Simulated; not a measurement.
# TaVN2: one candidate of a structure search, part 2 of 2

Aim: relax a trial structure of TaVN2 and see where it ends.

DFT PBE, scalar-relativistic, plane waves, PAW. The steps go on from the part before.

## Step 4: Full relaxation

The end of the coarse run is made exact in the group found at a tolerance of 0.06 Å and reduced to its primitive cell.

input.yaml reads:

```yaml
crystal:
  lattice:
    - [2.7331710167, 0.0, 0.0]
    - [0.0, 4.4986350438, 0.0]
    - [0.0, 0.0, 5.5575705086]
  atoms:
    - { symbol: Ta, position: [0.0, 0.0, 0.0] }
    - { symbol: V, position: [0.0, 0.0, 0.5], spin: 2.83 }
    - { symbol: "N", position: [0.5, 0.6392263687, 0.0] }
    - { symbol: "N", position: [0.5, 0.3607736313, 0.0] }
basis:
  ecutwfc: 420
kpoints:
  mp_grid: { grid: [16, 10, 8] }
hamiltonian:
  xc: pbe
scf:
  occupations: { method: gaussian, width: 0.1 }
output:
  forces: true
  stress: true
  eigenvalues: true
  populations: true
magnetization:
  spin_polarized: true
relax:
  adjacent_minimum: "off"
  f_tol: 0.01
  max_steps: 80
  cell: { stress_tol: 0.05 }
```

The run is started by

```bash
dft run input.yaml --threads 1 --pin off --max-ram 2560MiB --backend cpu --events-out ev --progress --plain --runs-dir out
```

Standard output:

```text
Warning: RAYON_NUM_THREADS=1 ignored (pool sized by the plan → 1); use --threads N
Engine: dft, aarch64-unknown-linux-gnu
Pseudopotentials: kind: paw
Pseudopotential: Ta, paw, valence charge 13, recommended cutoff 420 eV (normal), Ta.paw
Pseudopotential: V, paw, valence charge 13, recommended cutoff 420 eV (normal), V.paw
Pseudopotential: N, paw, valence charge 5, recommended cutoff 420 eV (normal), N.paw
Functional definition: PBE
  parameter kappa = 0.804
  parameter beta = 0.06672455060314922
  exchange = pbe_x(kappa = kappa, mu = beta*pi^2/3)
  correlation = pbe_c(beta = beta)
Crystal: 4 atoms, lattice volume = 68.333 Å³
Basis set: ecut = 420 eV, 1325 PW (Γ), exchange–correlation on 40×64×80 points (8 copies of the dense FFT grid, shifted against one another)
Bands: 24, of which v1, the nominal top of the filled ones, is band 18 counted from 1 (17 counted from 0)
Symmetry: 8 space group operations
Space group: Pmmm (ITA 47), of the structure as read, at distance tolerance 4.1e-5 Å
Magnetic group: BNS 47.249 (UNI 347), of the structure as read, at distance tolerance 4.1e-5 Å
k-points: 270 of 1280
Non-local potential: Ta, projectors of the file, l = 0: 3, l = 1: 2, l = 2: 2, l = 3: 1
Non-local potential: V, projectors of the file, l = 0: 3, l = 1: 2, l = 2: 3, l = 3: 1
Non-local potential: N, projectors of the file, l = 0: 2, l = 1: 2, l = 2: 1
PAW form: soft (Blöchl's): semilocal exchange-correlation on the pseudo side does not see the compensation charge
PAW one-centre angular grid: Ta, 590 points (default); XC on 64 Gauss nodes
PAW one-centre angular grid: V, 590 points (default); XC on 64 Gauss nodes
PAW one-centre angular grid: N, 110 points (default); XC on 64 Gauss nodes
Initial density: superposition of atomic densities (chi_scale 0.1, normalization cell, long waves kept (reshape's long-wave potential 0.15 eV rms))
Starting moments: Σ|m| = 2.83 μB on 1 of 4 sites
Initial wavefunctions: pseudopotential atomic-orbital guess
Functional: x = pbe(κ = 0.804, μ = 0.2195149727645171), c = pbe(β = 0.06672455060314922)
SCF iter   1: F=—  HF=-13611.675782 eV  |F-HF|=—  |Δ(HF+E_count)|=         —  Δρ=6.71e-2 (↑6.71e-2 ↓5.78e-2)  dr2=2.32e1  dr2_m=1.29e-1  M=3.128 μB ∫|m|=3.235 μB  β_m=0.30  ethr=3.10e-3  ⟨swp⟩=5.6  Hψ=57924  notcnv=0
Mixer restart at iter 1: flushing history
preconditioner: auto → Kerker (q_TF=auto, 2.452 Å⁻¹)  [metal: Δε(μ)=0.002 eV  Ē_g=6.922 eV  σ=0.100 eV  W_gap=0.01  n_scr=12 (ndim 8)  ℏωp=20.1 eV  f_vac=0.025  D(μ)=3.81/eV (n_scr^D=38)]
spin=Collinear: Kerker preconditioning applied to the charge; magnetization (m = ρ↑ − ρ↓) channel mixes plain (no charge-response kernel on spin).
SCF iter   2: F=—  HF=-13610.989826 eV  |F-HF|=—  |Δ(HF+E_count)|=   6.86e-1  Δρ=3.28e-2 (↑3.13e-2 ↓3.28e-2)  dr2=7.74e0  dr2_m=2.64e-2  M=3.064 μB ∫|m|=3.178 μB  β_m=0.44  ethr=3.10e-3  ⟨swp⟩=2.5  Hψ=28957  notcnv=0  defer=442
SCF iter   3: F=—  HF=-13610.224132 eV  |F-HF|=—  |Δ(HF+E_count)|=   7.66e-1  Δρ=1.56e-2 (↑1.52e-2 ↓1.56e-2)  dr2=1.32e0  dr2_m=1.93e-2  M=2.986 μB ∫|m|=3.180 μB  β_m=0.68  ethr=3.10e-3  ⟨swp⟩=2.4  Hψ=24980  notcnv=0  defer=516
SCF iter   4: F=—  HF=-13609.769874 eV  |F-HF|=—  |Δ(HF+E_count)|=   4.54e-1  Δρ=1.26e-2 (↑1.26e-2 ↓7.10e-3)  dr2=3.18e-1  dr2_m=9.87e-3  M=3.009 μB ∫|m|=3.219 μB  β_m=0.65  ethr=3.10e-3  ⟨swp⟩=2.1  Hψ=24852  notcnv=0  defer=554
SCF iter   5: F=—  HF=-13609.828319 eV  |F-HF|=—  |Δ(HF+E_count)|=   5.84e-2  Δρ=4.89e-3 (↑4.89e-3 ↓4.21e-3)  dr2=8.61e-2  dr2_m=1.04e-3  M=3.030 μB ∫|m|=3.223 μB  β_m=0.83  ethr=8.85e-4  ⟨swp⟩=2.1  Hψ=19218  notcnv=0  defer=544
SCF iter   6: F=—  HF=-13609.858129 eV  |F-HF|=—  |Δ(HF+E_count)|=         —  Δρ=2.84e-3 (↑2.84e-3 ↓1.18e-3)  dr2=1.02e-2  dr2_m=1.29e-3  M=3.068 μB ∫|m|=3.246 μB  β_m=0.83  ethr=2.39e-4  ⟨swp⟩=2.1  Hψ=18717  notcnv=0  defer=546
Mixer restart at iter 6: flushing history
SCF iter   7: F=—  HF=-13609.862979 eV  |F-HF|=—  |Δ(HF+E_count)|=   4.85e-3  Δρ=9.25e-4 (↑9.25e-4 ↓7.02e-4)  dr2=3.31e-3  dr2_m=1.01e-4  M=3.060 μB ∫|m|=3.237 μB  β_m=0.86  ethr=2.82e-5  ⟨swp⟩=2.1  Hψ=22870  notcnv=0  defer=507
SCF iter   8: F=—  HF=-13609.863958 eV  |F-HF|=—  |Δ(HF+E_count)|=   9.79e-4  Δρ=9.83e-4 (↑9.83e-4 ↓4.27e-4)  dr2=2.16e-3  dr2_m=1.29e-4  M=3.071 μB ∫|m|=3.249 μB  β_m=0.93  ethr=9.20e-6  ⟨swp⟩=2.0  Hψ=18128  notcnv=0  defer=501
SCF iter   9: F=—  HF=-13609.864608 eV  |F-HF|=—  |Δ(HF+E_count)|=   6.51e-4  Δρ=1.05e-3 (↑1.05e-3 ↓2.57e-4)  dr2=1.35e-3  dr2_m=1.27e-4  M=3.070 μB ∫|m|=3.244 μB  β_m=0.97  ethr=6.00e-6  ⟨swp⟩=2.0  Hψ=22036  notcnv=0  defer=509
SCF iter  10: F=—  HF=-13609.864871 eV  |F-HF|=—  |Δ(HF+E_count)|=   2.63e-4  Δρ=4.48e-4 (↑4.48e-4 ↓1.52e-4)  dr2=3.64e-4  dr2_m=1.74e-5  M=3.074 μB ∫|m|=3.248 μB  β_m=0.98  ethr=3.76e-6  ⟨swp⟩=1.8  Hψ=14726  notcnv=0  defer=501
SCF iter  11: F=—  HF=-13609.864881 eV  |F-HF|=—  |Δ(HF+E_count)|=   9.92e-6  Δρ=1.02e-4 (↑1.02e-4 ↓1.02e-4)  dr2=5.23e-5  dr2_m=4.87e-7  M=3.079 μB ∫|m|=3.253 μB  β_m=0.84  ethr=1.01e-6  ⟨swp⟩=2.0  Hψ=15743  notcnv=0  defer=497
SCF iter  12: F=—  HF=-13609.864855 eV  |F-HF|=—  |Δ(HF+E_count)|=   2.60e-5  Δρ=5.99e-5 (↑5.99e-5 ↓3.68e-5)  dr2=2.82e-6  dr2_m=1.05e-6  M=3.080 μB ∫|m|=3.255 μB  β_m=0.92  ethr=1.45e-7  ⟨swp⟩=2.1  Hψ=16305  notcnv=0  defer=497
SCF iter  13: F=—  HF=-13609.864857 eV  |F-HF|=—  |Δ(HF+E_count)|=   1.75e-6  Δρ=1.70e-5 (↑1.70e-5 ↓8.53e-6)  dr2=2.10e-7  dr2_m=7.49e-8  M=3.081 μB ∫|m|=3.255 μB  β_m=0.96  ethr=7.84e-9  ⟨swp⟩=2.0  Hψ=21227  notcnv=0  defer=496
SCF iter  14: F=-13609.864857 eV  HF=-13609.864857 eV  |F-HF|=1.59e-8  |Δ(HF+E_count)|=   1.06e-7  Δρ=4.38e-6 (↑4.38e-6 ↓2.69e-6)  dr2=3.49e-8  dr2_m=1.90e-9  M=3.081 μB ∫|m|=3.256 μB  ethr=2.78e-10  ⟨swp⟩=5.8  Hψ=50645  notcnv=0
the search or the solves at the SCF's close seem to have found levels that the self-consistency loop had missed (the run counts 1). By its estimate they hold under 1e-12 electrons; where the run keeps them, the occupations were computed again with them
SCF 1 converged in 14 iterations: F = -13609.864857 eV  dr2 = 3.49e-8
relax step   1: F+E_penalty+E_count = -13609.86485708 eV  Δ(F+E_penalty+E_count) = +0.000e0 eV  max|allowed force component| = 3.020e-1 eV/Å  Δτ_max = 0.0000 Å  P = -0.389 GPa  Ω = 68.333 Å³  (14 SCF iters, dr2 threshold 1.00e-7 eV, accepted)
[... from here on, the SCF cycles and remarks between the steps are left out ...]
relax step   2: F+E_penalty+E_count = -13609.86929150 eV  Δ(F+E_penalty+E_count) = -4.434e-3 eV  max|allowed force component| = 3.024e-1 eV/Å  Δτ_max = 0.0046 Å  P = +0.197 GPa  Ω = 68.158 Å³  energy of the carried Pulay correction = +3.259e-4 eV  (10 SCF iters, dr2 threshold 4.00e-7 eV, accepted)
relax step   3: F+E_penalty+E_count = -13609.87029389 eV  Δ(F+E_penalty+E_count) = -1.002e-3 eV  max|allowed force component| = 1.633e-1 eV/Å  Δτ_max = 0.0083 Å  P = -0.155 GPa  Ω = 68.386 Å³  energy of the carried Pulay correction = -9.835e-5 eV  (10 SCF iters, dr2 threshold 4.00e-7 eV, accepted)
relax step   4: F+E_penalty+E_count = -13609.87066832 eV  Δ(F+E_penalty+E_count) = -3.744e-4 eV  max|allowed force component| = 3.389e-3 eV/Å  Δτ_max = 0.0021 Å  P = +0.020 GPa  Ω = 68.397 Å³  energy of the carried Pulay correction = -1.186e-4 eV  (8 SCF iters, dr2 threshold 4.00e-7 eV, accepted)
relax step   5: F+E_penalty+E_count = -13609.87068802 eV  Δ(F+E_penalty+E_count) = -1.969e-5 eV  max|allowed force component| = 1.258e-3 eV/Å  Δτ_max = 0.0001 Å  P = -0.008 GPa  Ω = 68.390 Å³  energy of the carried Pulay correction = -1.049e-4 eV  (9 SCF iters, dr2 threshold 1.14e-8 eV, accepted)
relax step   6: F+E_penalty+E_count = -13609.87131147 eV  Δ(F+E_penalty+E_count) = -6.235e-4 eV  max|allowed force component| = 1.710e-3 eV/Å  Δτ_max = 0.0000 Å  P = +0.004 GPa  Ω = 68.390 Å³  stress off target by 8.17e-2 GPa  SCF on the basis re-selected at this cell (its energy is not comparable with the rows above)  (10 SCF iters)
relax step   7: F+E_penalty+E_count = -13609.87122347 eV  Δ(F+E_penalty+E_count) = +8.800e-5 eV  max|allowed force component| = 5.060e-3 eV/Å  Δτ_max = 0.0005 Å  P = -0.014 GPa  Ω = 68.432 Å³  energy of the carried Pulay correction = -1.073e-4 eV  (8 SCF iters, dr2 threshold 1.67e-8 eV, accepted)
relax step   8: F+E_penalty+E_count = -13609.87132367 eV  Δ(F+E_penalty+E_count) = -1.002e-4 eV  max|allowed force component| = 5.087e-3 eV/Å  Δτ_max = 0.0000 Å  P = -0.013 GPa  Ω = 68.432 Å³  stress off target by 3.85e-2 GPa  SCF on the basis re-selected at this cell (its energy is not comparable with the rows above)  (7 SCF iters)
basis re-selected at this cell: Δ(F+E_penalty+E_count) = -1.002e-4 eV, ΔP = +0.001 GPa vs the last step (what re-selecting the basis moved, of the pressure what is left beyond the Pulay correction that the steps carried, after the strain that the cell walked since its last selection, with what the two solves' SCF thresholds leave and, on support functions, any second-order correction that the steps lacked; it is no measure of the basis error at this ecutwfc). This SCF's stress stands 3.85e-2 GPa from its target on what of the cell is left free (relax.cell.stress_tol is 5.00e-2 GPa) and its largest allowed force component is 5.09e-3 eV/Å (relax.f_tol is 1.00e-2 eV/Å): within both
SCF converged after 7 iterations
Magnetization: 3.1384 μB (19.5692 up, 16.4308 down)
Absolute magnetization: 3.3233 μB (∫|ρ↑−ρ↓|, with the PAW one-centre terms)
Spin contamination: 0.1010 ħ² per cell (⟨S²⟩ above its minimum at these occupations)
Per-site moments (μB) at R_I (Å): [(-0.03430612618269805, 0.8698550219272302), (2.5123003494030445, 1.1376917860395024), (0.004272467506020016, 0.5205691540594283), (0.004272467506019995, 0.5205691540594283)]
Free energy (F): -13609.871324 eV
Harris-Foulkes:  -13609.871324 eV  (|F-HF|=0.00e0)
Internal energy: -13609.856342 eV  (E = F + TS)
E sigma→0 (E₀):  -13609.863833 eV
Entropy (-TS):   -0.014981 eV (-3.745 meV/atom)
Fermi energy:    9.303481 eV
--- Per-component energies (eV) ---
  E_band       = -478.793602
  E_kinetic    = 958.458655
  E_local      = -3129.090549  (includes V_loc(G=0)·N_el)
  E_nonlocal   = 68.605058
  E_hartree    = 1246.319853
  E_xc         = -463.257667
  E_vxc        = -514.300681  (∫ρ·V_xc dr)
  E_paw        = -9768.137990  (= ΣΔE_a)
  E_vpaw       = -355.106612  (= ΣTr[D̂ρ^β])
  E_aug_tail   = 0.000655  (compensation charges beyond the density's cutoff)
  E_ewald      = -2522.754358
  E_smearing   = -0.014981  (= −TS)
  E_closure    = 0.000000  (closes the sum)
  Σ components = -13609.871324   (vs F -13609.871324, Δ=0.00e0)
--- Forces (eV/Å), atoms counted from 1 ---
  atom   1  Ta     0.00000000     0.00000000     0.00000000
  atom   2  V     -0.00000000    -0.00000000     0.00000000
  atom   3  N     -0.00000000     0.00508656     0.00000000
  atom   4  N      0.00000000    -0.00508656     0.00000000
  max |Σ_I F_I| component: 9.86e-32 eV/Å
--- Stress (GPa, compression-positive) ---
       -0.038501      -0.000000      -0.000000
       -0.000000       0.005593      -0.000000
       -0.000000      -0.000000      -0.005909
  P = ⅓ Tr σ = -0.0129 GPa (-0.129 kbar)
--- Band table (eV; the first three rows and the last of 540) ---
  k-point 0 ↑: bands = ["-58.4535", "-55.5797", "-29.5405", "-29.3641", "-29.3044", "-25.0778", "-25.0412", "-24.5632", "-11.7622", "-1.4005", "-0.1325", "3.0017", "5.0413", "5.1393", "6.5322", "7.1117", "7.7440", "7.9623", "8.5107", "9.7097", "9.9390", "10.0284", "11.4266", "13.2923"]
  k-point 1 ↑: bands = ["-58.4535", "-55.5797", "-29.5404", "-29.3620", "-29.3044", "-25.0778", "-25.0447", "-24.5632", "-11.7620", "-1.4007", "-0.1262", "2.9459", "5.1391", "5.2047", "6.5780", "7.1313", "7.7833", "7.9630", "8.4886", "9.5645", "9.9670", "10.0271", "10.9861", "13.2941"]
  k-point 2 ↑: bands = ["-58.4535", "-55.5798", "-29.5404", "-29.3570", "-29.3044", "-25.0779", "-25.0533", "-24.5633", "-11.7614", "-1.4011", "-0.1109", "2.8281", "5.1388", "5.6281", "6.7010", "7.1964", "7.8877", "7.9650", "8.4259", "9.2333", "10.0239", "10.0381", "10.0458", "13.1536"]
  k-point 269 ↓: bands = ["-58.3954", "-53.0903", "-27.4071", "-26.9857", "-26.7844", "-25.8284", "-25.0039", "-24.8771", "-11.1803", "-1.1385", "0.5140", "2.3547", "3.8996", "5.9478", "5.9934", "9.4946", "9.9804", "10.1364", "10.1930", "10.9049", "11.5580", "12.2106", "13.0857", "14.7184"]
--- Relaxed structure (6 steps of the walk, 6 accepted, 2 SCFs on fresh bases) ---
  F+E_penalty+E_count = -13609.87132367 eV   max|allowed force component| = 5.087e-3 eV/Å   (the final SCF, on the basis selected at the relaxed cell)
  cell:  # Å, volume = 68.4317 Å³
    - [2.7580406934290966, -5.182376886408496e-33, -1.783894266137981e-18]
    - [-8.317958043373054e-33, 4.452650297431924, 7.417287427211641e-33]
    - [-3.6273318074034315e-18, 9.16324561960035e-33, 5.572345249470838]
  atoms:
    - { symbol: Ta, position: [1.1320682867368653e-33, 1.1238000092903854e-34, 0.0] }
    - { symbol: V, position: [-2.6000054249227684e-33, -1.7258357285530915e-34, 0.5000000000000001] }
    - { symbol: N, position: [0.5, 0.6417117608304777, 6.2592723192585165e-34] }
    - { symbol: N, position: [0.5, 0.35828823916952224, -6.2592723192585165e-34] }
--- Löwdin populations: 4 sites ---
  site symbol       q [e]    m [muB]
     0     Ta     12.5603    -0.0933
     1      V     12.6226     3.1657
     2      N      5.2862    -0.0034
     3      N      5.2862    -0.0034
  spilling = 0.006797 (of n_electrons = 36.000000)
```

It took 7.1 min on 1 thread of Arm Neoverse V2, shared host; peak memory 0.87 GiB.

Step by step:

| step | energy from step 1 (eV/cell) | largest force component (eV/Å) | pressure (GPa) | volume (Å³) |
| --- | --- | --- | --- | --- |
| 1 | 0.0000 | 0.3020 | -0.39 | 68.33 |
| 2 | -0.0044 | 0.3024 | 0.20 | 68.16 |
| 3 | -0.0054 | 0.1633 | -0.15 | 68.39 |
| 4 | -0.0058 | 0.0034 | 0.02 | 68.40 |
| 5 | -0.0058 | 0.0013 | -0.01 | 68.39 |
| 6 | -0.0065 | 0.0017 | 0.00 | 68.39 |
| 7 | -0.0064 | 0.0051 | -0.01 | 68.43 |
| 8 | -0.0065 | 0.0051 | -0.01 | 68.43 |

Step 1 is the start. Steps 6, 8 each repeat the geometry before them on a plane-wave basis chosen anew, so the energy can jump there without any move.

|  | before | after | change |
| --- | --- | --- | --- |
| a (Å) | 2.733 | 2.758 | +0.9 % |
| b (Å) | 4.499 | 4.453 | -1.0 % |
| c (Å) | 5.558 | 5.572 | +0.3 % |
| volume (Å³/atom) | 17.08 | 17.11 | +0.1 % |
| shortest distance (Å) | 1.253 | 1.262 | +0.7 % |
| space group (0.01 Å) | Pmmm | Pmmm | same |

Forces and stress were held to the start's 8 operations: a distortion of lower symmetry was not tested.

Per atom:

```
atom  moment in the atom's sphere (μB)  Löwdin electrons
 Ta1                             -0.03             12.56
  V2                              2.51             12.62
  N3                              0.00              5.29
  N4                              0.00              5.29
```

The Löwdin counts miss 0.24 of the 36 electrons, which the atomic orbitals do not span, so they are no charges.

## Step 5: What came out

What follows sums up all 2 parts. Changes of volume or cell count from the first structure of part 1.

```
                                                              quantity                                                                      value
                                symmetry at the end (tolerance 0.05 Å)                                                  space group Pmmm (No. 47)
                                                     conventional cell  a = 2.758 Å, b = 4.453 Å, c = 5.572 Å, α = 90.00°, β = 90.00°, γ = 90.00°
                                                                volume                                                              17.11 Å³/atom
energy over the elements (uncorrected; H, N, O, F and Cl as molecules)                                                              +0.71 eV/atom
                                                       gap on the mesh                                                               none (metal)
                                                          total moment                                                               3.14 μB/cell
```

In words: The space group Pmmm (No. 47) is kept, and the volume per atom grows by 17.9 % from the first guess. The formation energy is positive, so the separate elements lie lower. No finished test with a distortion of lower symmetry is shown, so the end may be a saddle point. The runs treat Ta without spin-orbit coupling. Other magnetic orders were not searched.
